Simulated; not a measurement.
# ZrTi2N3: properties of a relaxed candidate, part 2 of 2

This session takes a relaxed cell of ZrTi2N3 and sets out to see whether it has a gap, which orbitals make up the states near it and how charge is shared, tighten the relaxation and compute its phonons.

DFT PBE, scalar-relativistic, plane waves, PAW.

## 5. Changing settings: scf.algorithm direct_min

input.yaml reads:

```yaml
crystal:
  lattice:
    - [3.0915952224, 0.0, 0.0]
    - [-1.5457976112, 2.6774000008, 0.0]
    - [0.0, 0.0, 7.5634756612]
  atoms:
    - { symbol: Zr, position: [0.0, 0.0, 0.0] }
    - { symbol: Ti, position: [0.3333333333, 0.6666666667, 0.6586124029] }
    - { symbol: Ti, position: [0.6666666667, 0.3333333333, 0.3413875971] }
    - { symbol: "N", position: [0.6666666667, 0.3333333333, 0.8171616375] }
    - { symbol: "N", position: [0.0, 0.0, 0.5] }
    - { symbol: "N", position: [0.3333333333, 0.6666666667, 0.1828383625] }
basis:
  ecutwfc: 420
kpoints:
  mp_grid: { grid: [12, 12, 6] }
hamiltonian:
  xc: pbe
scf:
  occupations: { method: fermi_dirac, width: 0.15 }
  algorithm: direct_min
output:
  forces: true
  eigenvalues: true
  stress: true
relax:
  adjacent_minimum: "off"
  f_tol: 0.001
  max_steps: 60
  cell: { stress_tol: 0.01 }
```

Command:

```
$ dft run input.yaml --threads 1 --pin off --max-ram 2560MiB --backend cpu --events-out ev --progress --plain --runs-dir out
```

Output (excerpt; [...] marks lines left out):

```text
Warning: RAYON_NUM_THREADS=1 ignored (pool sized by the plan → 1); use --threads N
band count auto-derived: 33 (N_el = 51.0; filled up to band 26; 32 by the electrons, moments and atoms)
[...]
Pseudopotentials: kind: paw
Pseudopotential: Zr, paw, valence charge 12, recommended cutoff 420 eV (normal), Zr.paw
Pseudopotential: Ti, paw, valence charge 12, recommended cutoff 420 eV (normal), Ti.paw
Pseudopotential: N, paw, valence charge 5, recommended cutoff 420 eV (normal), N.paw
Functional definition: PBE
[...]
Crystal: 6 atoms, lattice volume = 62.606 Å³
Basis set: ecut = 420 eV, 1213 PW (Γ), exchange–correlation on 48×48×108 points (8 copies of the dense FFT grid, shifted against one another)
Bands: 33, of which v1, the nominal top of the filled ones, is band 26 counted from 1 (25 counted from 0)
Symmetry: 12 space group operations
[...]
--- Band table (eV; the first three rows and the last of 100) ---
[...]
--- Relaxed structure (6 steps of the walk, 5 accepted, 1 SCFs on fresh bases) ---
  F+E_penalty+E_count = -10345.34756481 eV   max|allowed force component| = 7.477e-4 eV/Å   (the final SCF, on the basis selected at the relaxed cell)
  cell:  # Å, volume = 62.6837 Å³
    - [3.093509913089032, 8.99708720734479e-33, 1.414135728804049e-19]
    - [-1.546754956544516, 2.6790581715940927, -7.070678644020055e-20]
    - [3.459631807223927e-19, -5.869612737710273e-33, 7.56346567875581]
  atoms:
    - { symbol: Zr, position: [-2.725364552031177e-35, 5.08119367648034e-36, -4.180956584071746e-21] }
    - { symbol: Ti, position: [0.33333333333333337, 0.6666666666666667, 0.6588207329578772] }
    - { symbol: Ti, position: [0.6666666666666667, 0.33333333333333337, 0.34117926704212276] }
    - { symbol: N, position: [0.6666666666666667, 0.33333333333333337, 0.8172166498411304] }
    - { symbol: N, position: [2.407412430484045e-35, 5.12802495460453e-36, 0.5] }
    - { symbol: N, position: [0.33333333333333337, 0.6666666666666667, 0.1827833501588697] }
```

Wall time 4.2 min (1 thread of Intel Xeon Platinum 8375C at 2.90GHz (Ice Lake), shared host); peak memory 0.86 GiB.

| run | ending | energy change | pressure (GPa) | gap (eV) | force (eV/Å) | cycles | time |
| --- | --- | --- | --- | --- | --- | --- | --- |
| step 4 | converged | 0 | 0.0 | 0.00 | 0.00 | 59 | 92 s |
| variant | converged | 0.0 meV/atom | 0.0 | 0.00 | 0.00 | 36 | 4.2 min |

With the changed solver the energy agrees within 0.5 meV/atom. Cost: 36 SCF cycles against 59, 4.2 min against 92 s.

## 6. Phonons on a q mesh

input.yaml reads:

```yaml
crystal:
  lattice:
    - [3.0935608393, 0.0, 0.0]
    - [-1.5467804196, 2.679102275, 0.0]
    - [0.0, 0.0, 7.5633160719]
  atoms:
    - { symbol: Zr, position: [0.0, 0.0, 0.0] }
    - { symbol: Ti, position: [0.3333333333, 0.6666666667, 0.658824844] }
    - { symbol: Ti, position: [0.6666666667, 0.3333333333, 0.341175156] }
    - { symbol: "N", position: [0.6666666667, 0.3333333333, 0.8172112822] }
    - { symbol: "N", position: [0.0, 0.0, 0.5] }
    - { symbol: "N", position: [0.3333333333, 0.6666666667, 0.1827887178] }
basis:
  ecutwfc: 420
kpoints:
  mp_grid: { grid: [12, 12, 6] }
hamiltonian:
  xc: pbe
scf:
  occupations: { method: fermi_dirac, width: 0.15 }
output:
  eigenvalues: true
phonons:
  method: dfpt
  eigenvectors: true
  qmesh: [3, 3, 1]
  temperatures: { t_max: 1000, t_step: 100 }
  qpath:
    path:
      - [[0.0, 0.0, 0.0], [0.5, 0.0, 0.0], [0.33333333, 0.33333333, 0.0], [0.0, 0.0, 0.0], [0.0, 0.0, 0.5], [0.5, 0.0, 0.5], [0.33333333, 0.33333333, 0.5], [0.0, 0.0, 0.5]]
      - [[0.5, 0.0, 0.5], [0.5, 0.0, 0.0]]
      - [[0.33333333, 0.33333333, 0.5], [0.33333333, 0.33333333, 0.0]]
    npoints: 8
```

Command:

```
$ dft run input.yaml --threads 1 --pin off --max-ram 2560MiB --backend cpu --events-out ev --progress --plain --runs-dir out
```

Output:

```text
Warning: RAYON_NUM_THREADS=1 ignored (pool sized by the plan → 1); use --threads N
band count auto-derived: 33 (N_el = 51.0; filled up to band 26; 32 by the electrons, moments and atoms)
[... 10 set-up lines as earlier in the session ...]
Crystal: 6 atoms, lattice volume = 62.685 Å³
Basis set: ecut = 420 eV, 1225 PW (Γ), exchange–correlation on 48×48×108 points (8 copies of the dense FFT grid, shifted against one another)
Bands: 33, of which v1, the nominal top of the filled ones, is band 26 counted from 1 (25 counted from 0)
[... 1 set-up line as earlier in the session ...]
k-points: 100 of 864
[... 10 set-up lines as earlier in the session ...]
SCF iter   1: F=—  HF=-10345.350752 eV  |F-HF|=—  |Δ(HF+E_count)|=         —  Δρ=3.01e-3  dr2=2.71e-2  ethr=1.77e-3  ⟨swp⟩=5.2  Hψ=29064  notcnv=0
automatic band count: the SCF goes on with 40 bands, as 33 were too few: they end inside the smearing window of the response
preconditioner: auto → Kerker (q_TF=auto, 2.636 Å⁻¹)  [metal: Δε(μ)=0.016 eV  Ē_g=10.137 eV  σ=0.150 eV  W_gap=0.03  n_scr=24 (ndim 8)  ℏωp=24.4 eV  f_vac=0.000  D(μ)=2.36/eV (n_scr^D=24)]
SCF iter   2: F=—  HF=-10345.348779 eV  |F-HF|=—  |Δ(HF+E_count)|=   1.97e-3  Δρ=1.80e-3  dr2=1.32e-2  ethr=5.31e-5  ⟨swp⟩=1.0  Hψ=4800  notcnv=0
SCF iter   3: F=—  HF=-10345.347637 eV  |F-HF|=—  |Δ(HF+E_count)|=   1.14e-3  Δρ=3.87e-4  dr2=4.20e-4  ethr=2.58e-5  ⟨swp⟩=1.0  Hψ=3963  notcnv=0  defer=1
SCF iter   4: F=—  HF=-10345.347578 eV  |F-HF|=—  |Δ(HF+E_count)|=   5.82e-5  Δρ=1.53e-4  dr2=3.31e-5  ethr=8.23e-7  ⟨swp⟩=1.3  Hψ=4004  notcnv=0  defer=1
SCF iter   5: F=—  HF=-10345.347568 eV  |F-HF|=—  |Δ(HF+E_count)|=   1.04e-5  Δρ=3.72e-5  dr2=1.42e-6  ethr=6.49e-8  ⟨swp⟩=2.7  Hψ=5570  notcnv=0  defer=1
SCF iter   6: F=—  HF=-10345.347569 eV  |F-HF|=—  |Δ(HF+E_count)|=   5.11e-7  Δρ=7.26e-6  dr2=4.08e-8  ethr=2.78e-9  ⟨swp⟩=2.8  Hψ=6262  notcnv=0  defer=1
SCF iter   7: F=—  HF=-10345.347569 eV  |F-HF|=—  |Δ(HF+E_count)|=   3.19e-9  Δρ=1.71e-6  dr2=1.99e-9  ethr=8.00e-11  ⟨swp⟩=2.4  Hψ=5800  notcnv=0  defer=1
SCF iter   8: F=—  HF=-10345.347569 eV  |F-HF|=—  |Δ(HF+E_count)|=  2.55e-11  Δρ=4.20e-7  dr2=1.31e-10  ethr=3.90e-12  ⟨swp⟩=2.4  Hψ=5720  notcnv=0  defer=1
SCF iter   9: F=—  HF=-10345.347569 eV  |F-HF|=—  |Δ(HF+E_count)|=  3.64e-12  Δρ=1.06e-7  dr2=1.02e-11  ethr=1.00e-12  ⟨swp⟩=6.2  Hψ=14033  notcnv=0
SCF iter  10: F=-10345.347569 eV  HF=-10345.347569 eV  |F-HF|=1.82e-12  |Δ(HF+E_count)|=  3.64e-12  Δρ=2.69e-8  dr2=3.94e-13  ethr=1.00e-12  ⟨swp⟩=4.2  Hψ=12136  notcnv=0
SCF 1 converged in 10 iterations: F = -10345.347569 eV  dr2 = 3.94e-13
phonons: the bands overlap, so this run is a metal and interpolates without the dipole-dipole term. If the crystal is really an insulator or semiconductor, its LO-TO splitting is missing
NSCF: frozen V_eff on 100 k-points
WARN: eigensolver did not converge (k=96): 1 band(s) unlocked after 20 sweeps at ethr=1.13e-12 eV (storage-precision floor; scheduled 1.00e-12 eV) (lowest unlocked band 39, counted from 0; max residual 2.98e-5 eV among the unlocked bands, 2.98e-5 eV over every band; other slots of this pass that fall short are told together in one closing line; warning suppressed until the next SCF loop or pass starts)
NSCF: frozen V_eff on 242 k-points
DFPT response loops at q = (0, 0, 0) (fractional): preconditioner auto → Kerker (q_TF=auto, 2.636 Å⁻¹) (partly filled bands, converged f_vac=0.000); β = 1.00, the filter's whole step (`scf.mixing.beta` (0.50) is not read by the response loops under this deck's `scf.mixing.preconditioner`; to damp them name `kerker` or `kerker_dos`, under which they read `scf.mixing.beta`, and type it under 1.00, their step now; both keys bind the ground state too); Broyden in place of MSR1
NSCF: frozen V_eff on 936 k-points
DFPT response loops at q = (0, 0.3333333333333333, 0) (fractional): mixed as the last ones told, above
phonons.qmesh, q = [0.0000, 0.3333, 0.0000]: its response loops start from zero, take more passes and end by a threshold: the memory limit or budget leaves too little room for the subspace of the ground state's own states beside the solves, or none could be made (phonons.method)
```

Wall time 39 min (1 thread of Intel Xeon Platinum 8375C at 2.90GHz (Ice Lake), shared host).

It was stopped at the time limit.

## 7. Phonons at the zone centre

input.yaml, as its differences from that of step 6:

```diff
@@ -25,9 +25 @@
   eigenvectors: true
-  qmesh: [3, 3, 1]
-  temperatures: { t_max: 1000, t_step: 100 }
-  qpath:
-    path:
-      - [[0.0, 0.0, 0.0], [0.5, 0.0, 0.0], [0.33333333, 0.33333333, 0.0], [0.0, 0.0, 0.0], [0.0, 0.0, 0.5], [0.5, 0.0, 0.5], [0.33333333, 0.33333333, 0.5], [0.0, 0.0, 0.5]]
-      - [[0.5, 0.0, 0.5], [0.5, 0.0, 0.0]]
-      - [[0.33333333, 0.33333333, 0.5], [0.33333333, 0.33333333, 0.0]]
-    npoints: 8
```

Command:

```
$ dft run input.yaml --threads 1 --pin off --max-ram 2560MiB --backend cpu --events-out ev --progress --plain --runs-dir out
```

Output:

```text
Warning: RAYON_NUM_THREADS=1 ignored (pool sized by the plan → 1); use --threads N
band count auto-derived: 33 (N_el = 51.0; filled up to band 26; 32 by the electrons, moments and atoms)
[... 10 set-up lines as earlier in the session ...]
Crystal: 6 atoms, lattice volume = 62.685 Å³
Basis set: ecut = 420 eV, 1225 PW (Γ), exchange–correlation on 48×48×108 points (8 copies of the dense FFT grid, shifted against one another)
Bands: 33, of which v1, the nominal top of the filled ones, is band 26 counted from 1 (25 counted from 0)
[... 1 set-up line as earlier in the session ...]
k-points: 242 of 864 (irreducible under 2 space group operations, time reversal used)
[... 10 set-up lines as earlier in the session ...]
SCF iter   1: F=—  HF=-10345.350813 eV  |F-HF|=—  |Δ(HF+E_count)|=         —  Δρ=3.01e-3  dr2=2.71e-2  ethr=1.77e-3  ⟨swp⟩=5.3  Hψ=70291  notcnv=0
automatic band count: the SCF goes on with 40 bands, as 33 were too few: they end inside the smearing window of the response
preconditioner: auto → Kerker (q_TF=auto, 2.636 Å⁻¹)  [metal: Δε(μ)=0.016 eV  Ē_g=10.137 eV  σ=0.150 eV  W_gap=0.03  n_scr=24 (ndim 8)  ℏωp=24.4 eV  f_vac=0.000  D(μ)=2.36/eV (n_scr^D=24)]
SCF iter   2: F=—  HF=-10345.348778 eV  |F-HF|=—  |Δ(HF+E_count)|=   2.03e-3  Δρ=1.80e-3  dr2=1.32e-2  ethr=5.31e-5  ⟨swp⟩=1.0  Hψ=11616  notcnv=0
SCF iter   3: F=—  HF=-10345.347636 eV  |F-HF|=—  |Δ(HF+E_count)|=   1.14e-3  Δρ=3.88e-4  dr2=4.21e-4  ethr=2.59e-5  ⟨swp⟩=1.0  Hψ=9588  notcnv=0  defer=1
SCF iter   4: F=—  HF=-10345.347578 eV  |F-HF|=—  |Δ(HF+E_count)|=   5.78e-5  Δρ=1.54e-4  dr2=3.38e-5  ethr=8.25e-7  ⟨swp⟩=1.3  Hψ=9680  notcnv=0  defer=1
SCF iter   5: F=—  HF=-10345.347568 eV  |F-HF|=—  |Δ(HF+E_count)|=   9.88e-6  Δρ=3.75e-5  dr2=1.44e-6  ethr=6.63e-8  ⟨swp⟩=2.8  Hψ=13766  notcnv=0  defer=1
SCF iter   6: F=—  HF=-10345.347569 eV  |F-HF|=—  |Δ(HF+E_count)|=   4.11e-7  Δρ=7.34e-6  dr2=4.13e-8  ethr=2.82e-9  ⟨swp⟩=2.8  Hψ=14923  notcnv=0  defer=1
SCF iter   7: F=—  HF=-10345.347569 eV  |F-HF|=—  |Δ(HF+E_count)|=   3.33e-9  Δρ=1.81e-6  dr2=2.31e-9  ethr=8.09e-11  ⟨swp⟩=2.3  Hψ=14049  notcnv=0  defer=1
SCF iter   8: F=—  HF=-10345.347569 eV  |F-HF|=—  |Δ(HF+E_count)|=  6.37e-11  Δρ=4.45e-7  dr2=1.43e-10  ethr=4.53e-12  ⟨swp⟩=2.5  Hψ=14337  notcnv=0  defer=1
SCF iter   9: F=—  HF=-10345.347569 eV  |F-HF|=—  |Δ(HF+E_count)|=  1.82e-12  Δρ=1.10e-7  dr2=1.14e-11  ethr=1.00e-12  ⟨swp⟩=6.3  Hψ=34663  notcnv=0
SCF iter  10: F=-10345.347569 eV  HF=-10345.347569 eV  |F-HF|=1.82e-12  |Δ(HF+E_count)|=    0.00e0  Δρ=2.80e-8  dr2=4.10e-13  ethr=1.00e-12  ⟨swp⟩=4.2  Hψ=29349  notcnv=0
SCF 1 converged in 10 iterations: F = -10345.347569 eV  dr2 = 4.10e-13
DFPT response loops at Γ: preconditioner auto → Kerker (q_TF=auto, 2.636 Å⁻¹) (partly filled bands, converged f_vac=0.000); β = 1.00, the filter's whole step (`scf.mixing.beta` (0.50) is not read by the response loops under this deck's `scf.mixing.preconditioner`; to damp them name `kerker` or `kerker_dos`, under which they read `scf.mixing.beta`, and type it under 1.00, their step now; both keys bind the ground state too); Broyden in place of MSR1
the response loops of the zone centre start from zero, take more passes and end by a threshold: the memory limit or budget leaves too little room for the subspace of the ground state's own states beside the solves, or none could be made (phonons.method)
```

Run time: 13 min. Hardware: 1 thread of Intel Xeon Platinum 8375C at 2.90GHz (Ice Lake), shared host.

It was stopped at the time limit.

## 8. Results

This closing draws on all 2 parts.

| quantity | value |
| --- | --- |
| gap | none (metal) |
| states at the Fermi level | 2.12 per eV per cell |
| Bader charges | Zr +1.87, Ti +1.75, N -1.81 to -1.75 e |

What this shows: It comes out metallic. Of the projected weight within 0.25 eV of the Fermi level, the largest part is Ti 3d (65 %) and Zr 4d (19 %). Bader charges reach 1.9 e, so charge transfer in this metal is strong. Spin polarisation is off in the runs that give these values; a magnetic solution could lie lower.
